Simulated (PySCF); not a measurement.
# C₃H₃I: NMR shieldings, spin-spin couplings, relativistic core levels, part 2 of 2

PySCF 2.14.0. Atoms count from 0.

### 8 NMR shieldings: PBE0/pcJ-1 I:dyall-v2z, spin-free

Job settings and geometry (Å):

```
{"job": {"kind": "hnmr", "xc": "PBE0", "basis": {"default": "pcJ-1", "I": "dyall-v2z"}, "rel": "sf"}, "charge": 0, "multiplicity": 1}
C     -1.361651     0.118916     0.261214
C     -0.083937    -0.092095     0.075047
C      1.185906    -0.305403    -0.117853
I      2.401751     0.998983    -1.234008
H     -2.108881    -0.272864    -0.437439
H     -1.722226     0.693550     1.121016
H      1.722365    -1.170540     0.279137
```

Level: PBE0/pcJ-1 I:dyall-v2z GIAO NMR shielding, spin-free X2C, Gaussian nuclei, gas phase.

Output:

```text
spin-free SCF
coarse grid: 30984 points
cycle   1  E = -7231.2810906223  dE =  9.479e-02  |g| = 3.021e-01  |ddm| = 2.569e+00
cycle   2  E = -7231.2799129573  dE =  1.178e-03  |g| = 2.418e-01  |ddm| = 5.145e-01
cycle   3  E = -7231.2903916462  dE = -1.048e-02  |g| = 1.225e-01  |ddm| = 3.056e-01
cycle   4  E = -7231.2940643365  dE = -3.673e-03  |g| = 4.147e-02  |ddm| = 1.266e-01
cycle   5  E = -7231.2944379857  dE = -3.736e-04  |g| = 6.830e-03  |ddm| = 3.903e-02
cycle   6  E = -7231.2944494365  dE = -1.145e-05  |g| = 3.688e-03  |ddm| = 1.398e-02
cycle   7  E = -7231.2944522201  dE = -2.784e-06  |g| = 5.770e-04  |ddm| = 3.274e-03
final grid: 63784 points
cycle   8  E = -7231.2951753635  dE = -3.691e-06  |g| = 3.513e-03  |ddm| = 1.562e-03
cycle   9  E = -7231.2951750039  dE =  3.596e-07  |g| = 1.530e-03  |ddm| = 1.794e-03
cycle  10  E = -7231.2951748471  dE =  1.568e-07  |g| = 1.711e-03  |ddm| = 2.244e-03
cycle  11  E = -7231.2951755641  dE = -7.170e-07  |g| = 1.619e-04  |ddm| = 1.215e-03
cycle  12  E = -7231.2951755701  dE = -6.088e-09  |g| = 1.776e-05  |ddm| = 1.915e-04
converged SCF energy = -7231.2951755701
check of the scalar solution
cycle   1  E = -7231.2951755701  dE = -7.231e+03  |FDS-SDF| = 1.776e-05
cycle   2  E = -7231.2951755701  dE =  6.730e-11  |FDS-SDF| = 2.541e-05
converged, E = -7231.2951755701

Field gradients (au) and densities at the nuclei (bohr^-3)
atom        Vxx        Vyy        Vzz        centre      nuclear mean
  0 C     -0.0786    -0.1037     0.1823        125.824        125.822
  1 C      0.1920     0.2003    -0.3923        126.148        126.146
  2 C     -0.0389    -0.2183     0.2572        125.832        125.829
  3 I     -6.1649    -6.7709    12.9358     245863.530     238057.417
  4 H     -0.1379    -0.1570     0.2949          0.461          0.461
  5 H     -0.1381    -0.1572     0.2953          0.461          0.461
  6 H     -0.1345    -0.1629     0.2974          0.459          0.459
without picture change
  3 I                           14.0968                    537991.202

Core orbital energies (eV)
atom   shell        mean    spread
  3 I  1s       -33020.703   0.000
  3 I  2s        -5126.633   0.000
  3 I  3s        -1045.332   0.000
  3 I  4s         -187.696   0.000
  3 I  5s          -19.665   0.000
  3 I  2p        -4603.179   0.058
  3 I  3p         -874.193   0.167
  3 I  4p         -133.317   0.420
  3 I  3d         -616.268   0.159
  3 I  4d          -53.018   0.513

Shielding tensors (ppm)
atom      isotropic    diamagn.    paramagn.     s11        s22        s33       span
  0 C        99.40      257.92     -158.52      10.57     119.75     167.87     157.29
  1 C       -40.95      255.66     -296.61     -70.20     -63.83      11.19      81.39
  2 C       100.79      254.41     -153.63      28.53     114.05     159.78     131.25
  3 I      3487.44     5558.94    -2071.50    2495.13    2602.41    5364.78    2869.65
  4 H        26.11       29.17       -3.06      24.06      24.47      29.82       5.76
  5 H        26.13       29.19       -3.06      24.08      24.45      29.86       5.78
  6 H        25.73       28.87       -3.14      19.38      24.52      33.29      13.90
```

It took 22 s on 1 thread of Intel Xeon Gold 6455B, shared host; peak memory 0.99 GiB.

### 9 NMR shieldings: PBE0/pcJ-1 I:dyall-v2z, spin-free

Settings changed since step 8:

```diff
@@ -1,2 +1,2 @@
-{"job": {"kind": "hnmr", "xc": "PBE0", "basis": {"default": "pcJ-1", "I": "dyall-v2z"}, "rel": "sf"}, "charge": 0, "multiplicity": 1}
+{"job": {"kind": "hnmr", "xc": "PBE0", "basis": {"default": "pcJ-1", "I": "dyall-v2z"}, "rel": "sf", "two": true}, "charge": 0, "multiplicity": 1}
 C     -1.361651     0.118916     0.261214
```

Method: PBE0/pcJ-1 I:dyall-v2z GIAO NMR shielding, X2C without spin-orbit coupling but with the spin-dependent field terms, Gaussian nuclei, gas phase.

Output:

```text
spin-free SCF
coarse grid: 30984 points
cycle   1  E = -7231.2810906223  dE =  9.479e-02  |g| = 3.021e-01  |ddm| = 2.569e+00
cycle   2  E = -7231.2799129573  dE =  1.178e-03  |g| = 2.418e-01  |ddm| = 5.145e-01
cycle   3  E = -7231.2903916462  dE = -1.048e-02  |g| = 1.225e-01  |ddm| = 3.056e-01
cycle   4  E = -7231.2940643365  dE = -3.673e-03  |g| = 4.147e-02  |ddm| = 1.266e-01
cycle   5  E = -7231.2944379857  dE = -3.736e-04  |g| = 6.830e-03  |ddm| = 3.903e-02
cycle   6  E = -7231.2944494365  dE = -1.145e-05  |g| = 3.688e-03  |ddm| = 1.398e-02
cycle   7  E = -7231.2944522201  dE = -2.784e-06  |g| = 5.770e-04  |ddm| = 3.274e-03
final grid: 63784 points
cycle   8  E = -7231.2951753635  dE = -3.691e-06  |g| = 3.513e-03  |ddm| = 1.562e-03
cycle   9  E = -7231.2951750039  dE =  3.596e-07  |g| = 1.530e-03  |ddm| = 1.794e-03
cycle  10  E = -7231.2951748471  dE =  1.568e-07  |g| = 1.711e-03  |ddm| = 2.244e-03
cycle  11  E = -7231.2951755641  dE = -7.170e-07  |g| = 1.619e-04  |ddm| = 1.215e-03
cycle  12  E = -7231.2951755701  dE = -6.088e-09  |g| = 1.776e-05  |ddm| = 1.915e-04
converged SCF energy = -7231.2951755701
two-component SCF
cycle   1  E = -7231.2951755717  dE = -7.231e+03  |FDS-SDF| = 1.776e-05
cycle   2  E = -7231.2951755716  dE =  7.276e-11  |FDS-SDF| = 2.541e-05
converged, E = -7231.2951755716

Field gradients (au) and densities at the nuclei (bohr^-3)
atom        Vxx        Vyy        Vzz        centre      nuclear mean
  0 C     -0.0786    -0.1037     0.1823        125.824        125.822
  1 C      0.1920     0.2003    -0.3923        126.148        126.146
  2 C     -0.0389    -0.2183     0.2572        125.832        125.829
  3 I     -6.1649    -6.7709    12.9358     245863.530     238057.417
  4 H     -0.1379    -0.1570     0.2949          0.461          0.461
  5 H     -0.1381    -0.1572     0.2953          0.461          0.461
  6 H     -0.1345    -0.1629     0.2974          0.459          0.459
without picture change
  3 I                           14.0968                    537991.202

Core orbital energies (eV)
atom   shell        mean    spread
  3 I  1s       -33020.703   0.000
  3 I  2s        -5126.633   0.000
  3 I  3s        -1045.332   0.000
  3 I  4s         -187.696   0.000
  3 I  5s          -19.665   0.000
  3 I  2p1/2     -4603.217   0.000
  3 I  2p3/2     -4603.160   0.001
  3 I  3p1/2      -874.303   0.000
  3 I  3p3/2      -874.137   0.003
  3 I  4p1/2      -133.596   0.000
  3 I  4p3/2      -133.178   0.003
  3 I  3d3/2      -616.328   0.039
  3 I  3d5/2      -616.227   0.118
  3 I  4d3/2       -53.209   0.142
  3 I  4d5/2       -52.890   0.371

Shielding tensors (ppm)
atom      isotropic    diamagn.    paramagn.     s11        s22        s33       span
  0 C       100.47      257.03     -156.56      11.57     120.95     168.87     157.30
  1 C       -39.84      254.78     -294.62     -69.14     -62.71      12.34      81.48
  2 C       101.92      253.52     -151.60      29.54     115.32     160.90     131.36
  3 I      4546.37     5073.83     -527.46    3554.33    3661.87    6422.90    2868.57
  4 H        26.11       29.17       -3.06      24.05      24.45      29.81       5.76
  5 H        26.12       29.18       -3.06      24.07      24.44      29.85       5.78
  6 H        25.72       28.87       -3.15      19.36      24.51      33.27      13.91
```

Wall time 49 s (1 thread of Intel Xeon Gold 6455B, shared host); peak memory 1.2 GiB.

### 10 Spin-spin couplings: PBE0/pcJ-1 I:dyall-v2z, spin-free

Job settings and geometry (Å):

```
{"job": {"kind": "hj", "xc": "PBE0", "basis": {"default": "pcJ-1", "I": "dyall-v2z"}, "rel": "sf", "atoms": [3]}, "charge": 0, "multiplicity": 1}
C     -1.361651     0.118916     0.261214
C     -0.083937    -0.092095     0.075047
C      1.185906    -0.305403    -0.117853
I      2.401751     0.998983    -1.234008
H     -2.108881    -0.272864    -0.437439
H     -1.722226     0.693550     1.121016
H      1.722365    -1.170540     0.279137
```

Method: PBE0/pcJ-1 I:dyall-v2z indirect spin-spin coupling, X2C without spin-orbit coupling, Gaussian nuclei, gas phase.

Output:

```text
spin-free SCF
coarse grid: 30984 points
cycle   1  E = -7231.2810906223  dE =  9.479e-02  |g| = 3.021e-01  |ddm| = 2.569e+00
cycle   2  E = -7231.2799129573  dE =  1.178e-03  |g| = 2.418e-01  |ddm| = 5.145e-01
cycle   3  E = -7231.2903916462  dE = -1.048e-02  |g| = 1.225e-01  |ddm| = 3.056e-01
cycle   4  E = -7231.2940643365  dE = -3.673e-03  |g| = 4.147e-02  |ddm| = 1.266e-01
cycle   5  E = -7231.2944379857  dE = -3.736e-04  |g| = 6.830e-03  |ddm| = 3.903e-02
cycle   6  E = -7231.2944494365  dE = -1.145e-05  |g| = 3.688e-03  |ddm| = 1.398e-02
cycle   7  E = -7231.2944522201  dE = -2.784e-06  |g| = 5.770e-04  |ddm| = 3.274e-03
final grid: 63784 points
cycle   8  E = -7231.2951753635  dE = -3.691e-06  |g| = 3.513e-03  |ddm| = 1.562e-03
cycle   9  E = -7231.2951750039  dE =  3.596e-07  |g| = 1.530e-03  |ddm| = 1.794e-03
cycle  10  E = -7231.2951748471  dE =  1.568e-07  |g| = 1.711e-03  |ddm| = 2.244e-03
cycle  11  E = -7231.2951755641  dE = -7.170e-07  |g| = 1.619e-04  |ddm| = 1.215e-03
cycle  12  E = -7231.2951755701  dE = -6.088e-09  |g| = 1.776e-05  |ddm| = 1.915e-04
converged SCF energy = -7231.2951755701
two-component SCF
cycle   1  E = -7231.2951755717  dE = -7.231e+03  |FDS-SDF| = 1.776e-05
cycle   2  E = -7231.2951755716  dE =  7.276e-11  |FDS-SDF| = 2.541e-05
converged, E = -7231.2951755716

Indirect spin-spin couplings
  i        j     bonds      J/Hz   K/1e19 T2/J   anisotropy/Hz
  3 127I    0  13C    3        5.24        8.61        39.9
  3 127I    1  13C    2       -1.83       -3.01       -90.7
  3 127I    2  13C    1     -247.04     -405.90       240.9
  3 127I    4   1H    4       -1.79       -0.74       -37.4
  3 127I    5   1H    4       -1.77       -0.73       -37.2
  3 127I    6   1H    2       50.75       20.97       -45.7
```

It took 48 s on 1 thread of Intel Xeon Gold 6455B, shared host; peak memory 0.84 GiB.

### 11 NMR shieldings: GIAO PBE0/pcJ-1 I:def2-TZVP (core potentials), core potentials from Rb on, else non-relativistic

Job settings and geometry (Å):

```
{"job": {"kind": "hnmr", "xc": "PBE0", "basis": {"default": "pcJ-1", "I": "def2-TZVP"}, "rel": "ecp", "pop": false}, "charge": 0, "multiplicity": 1}
C     -1.361651     0.118916     0.261214
C     -0.083937    -0.092095     0.075047
C      1.185906    -0.305403    -0.117853
I      2.401751     0.998983    -1.234008
H     -2.108881    -0.272864    -0.437439
H     -1.722226     0.693550     1.121016
H      1.722365    -1.170540     0.279137
```

Level: GIAO PBE0/pcJ-1 I:def2-TZVP NMR shielding, scalar-relativistic core potentials on the heavy atoms, no spin-orbit coupling, gas phase.

Output:

```text
coarse grid: 30984 points
cycle   1  E = -410.3772572226  dE = -3.863e+01  |g| = 3.836e+00  |ddm| = 1.915e+01
cycle   2  E = -391.1399697778  dE =  1.924e+01  |g| = 6.853e+00  |ddm| = 5.633e+01
cycle   3  E = -411.6082733776  dE = -2.047e+01  |g| = 2.089e+00  |ddm| = 5.574e+01
cycle   4  E = -412.6437042581  dE = -1.035e+00  |g| = 1.845e+00  |ddm| = 4.010e+00
cycle   5  E = -413.3454626846  dE = -7.018e-01  |g| = 8.197e-01  |ddm| = 1.173e+00
cycle   6  E = -413.5885404769  dE = -2.431e-01  |g| = 4.298e-01  |ddm| = 1.370e+00
cycle   7  E = -413.6297195002  dE = -4.118e-02  |g| = 1.332e-01  |ddm| = 4.076e-01
cycle   8  E = -413.6330609333  dE = -3.341e-03  |g| = 3.867e-02  |ddm| = 1.398e-01
cycle   9  E = -413.6332690746  dE = -2.081e-04  |g| = 2.113e-02  |ddm| = 3.978e-02
cycle  10  E = -413.6333750490  dE = -1.060e-04  |g| = 4.142e-03  |ddm| = 1.700e-02
cycle  11  E = -413.6333787816  dE = -3.733e-06  |g| = 1.672e-03  |ddm| = 3.657e-03
final grid: 63784 points
cycle  12  E = -413.6333846950  dE =  1.635e-06  |g| = 3.013e-03  |ddm| = 4.312e-03
cycle  13  E = -413.6333780039  dE =  6.691e-06  |g| = 5.894e-03  |ddm| = 6.922e-03
cycle  14  E = -413.6333871593  dE = -9.155e-06  |g| = 3.891e-04  |ddm| = 4.468e-03
cycle  15  E = -413.6333871846  dE = -2.532e-08  |g| = 4.144e-05  |ddm| = 3.698e-04
cycle  16  E = -413.6333871851  dE = -4.312e-10  |g| = 9.094e-06  |ddm| = 4.157e-05
converged SCF energy = -413.6333871851

GIAO shielding tensors (ppm)
atom      isotropic    diamagn.    paramagn.     s11        s22        s33       span
  0 C       99.710     258.139    -158.429     11.004    120.202    167.923    156.918
  1 C      -41.473     255.438    -296.911    -70.869    -64.288     10.736     81.605
  2 C      101.802     252.149    -150.347     28.475    116.490    160.441    131.965
  3 I          nan         nan         nan        nan        nan        nan        nan
  4 H       26.150      29.255      -3.105     24.151     24.525     29.774      5.622
  5 H       26.166      29.268      -3.101     24.173     24.513     29.813      5.640
  6 H       25.580      28.108      -2.529     19.436     24.535     32.768     13.333
```

It took 7.9 s on 1 thread of Intel Xeon Gold 6455B, shared host; peak memory 0.84 GiB.

An atom whose core is replaced by a potential has no meaningful shielding, so its row holds no numbers.

### 12 Shieldings side by side

```tsv
run	I3	C2	C1	C0	H4	H5	H6	time
step 3, PBE0/pcJ-1 I:dyall-v2z, spin–orbit	4849.1	147.2	-39.6	101.3	26.6	26.6	25.6	69 s
step 6, PBE0/pcJ-1 I:dyall-v2z, non-relativistic	3584.6	105.4	-42.1	99.9	26.1	26.1	25.9	20 s
step 8, PBE0/pcJ-1 I:dyall-v2z, spin-free	3487.4	100.8	-40.9	99.4	26.1	26.1	25.7	22 s
step 9, PBE0/pcJ-1 I:dyall-v2z, spin-free with spin-dependent field terms	4546.4	101.9	-39.8	100.5	26.1	26.1	25.7	49 s
step 11, GIAO PBE0/pcJ-1 I:def2-TZVP (core potentials), core potentials from Rb on, else non-relativistic	–	101.8	-41.5	99.7	26.2	26.2	25.6	7.9 s
```

### 13 Outcome

This closing draws on all 2 parts.

| quantity | value |
| --- | --- |
| point group | Cs |
| rotational constants (main isotopes) | 25.81, 1.59, 1.52 GHz |
| energy from spin-orbit coupling (step 3, PBE0/pcJ-1 I:dyall-v2z, spin–orbit) | -1.2353 Eh |
| shieldings (step 3, PBE0/pcJ-1 I:dyall-v2z, spin–orbit) | C0 101.3, C1 -39.6, C2 147.2, I3 4849.1 ppm |
| energy from spin-orbit coupling (step 4, PBE0/pcJ-1 I:dyall-v2z, spin–orbit) | -1.2353 Eh |
| largest reduced coupling (step 4, PBE0/pcJ-1 I:dyall-v2z, spin–orbit) | I3–C2: J = -187.9 Hz, K = -309·10¹⁹ T²/J |
| I3 3d5/2 binding energy (step 5, PBE0/pcJ-1 I:dyall-v2z, spin–orbit) | 623.8 eV, 3d3/2 635.6 eV |
| I3 4d5/2 binding energy (step 5, PBE0/pcJ-1 I:dyall-v2z, spin–orbit) | 56.3 eV, 4d3/2 58.0 eV |
| energy from spin-orbit coupling (step 5, PBE0/pcJ-1 I:dyall-v2z, spin–orbit) | -1.2353 Eh |
| shieldings (step 6, PBE0/pcJ-1 I:dyall-v2z, non-relativistic) | C0 99.9, C1 -42.1, C2 105.4, I3 3584.6 ppm |
| largest reduced coupling (step 7, PBE0/pcJ-1 I:dyall-v2z, non-relativistic) | I3–C2: J = -161.0 Hz, K = -265·10¹⁹ T²/J |
| shieldings (step 8, PBE0/pcJ-1 I:dyall-v2z, spin-free) | C0 99.4, C1 -40.9, C2 100.8, I3 3487.4 ppm |
| shieldings (step 9, PBE0/pcJ-1 I:dyall-v2z, spin-free with spin-dependent field terms) | C0 100.5, C1 -39.8, C2 101.9, I3 4546.4 ppm |
| largest reduced coupling (step 10, PBE0/pcJ-1 I:dyall-v2z, spin-free) | I3–C2: J = -247.0 Hz, K = -406·10¹⁹ T²/J |
| shieldings (step 11, GIAO PBE0/pcJ-1 I:def2-TZVP (core potentials), core potentials from Rb on, else non-relativistic) | C0 99.7, C1 -41.5, C2 101.8 ppm |

**Reading.** The optimisation took 5 steps and gained 0.129 eV; among the close pairs (by a distance rule), C2–I3 changed most, from 2.167 to 2.104 Å. No frequency check was run at this level, so the end point may be a saddle. In step 3, I3 has the widest tensor, 1929 ppm. Couplings to heavy atoms from non-relativistic runs lack large relativistic terms. The steps not marked spin–orbit leave spin-orbit coupling out. I3 moves most between the runs, by 1362 ppm; the labels say what changes from run to run.
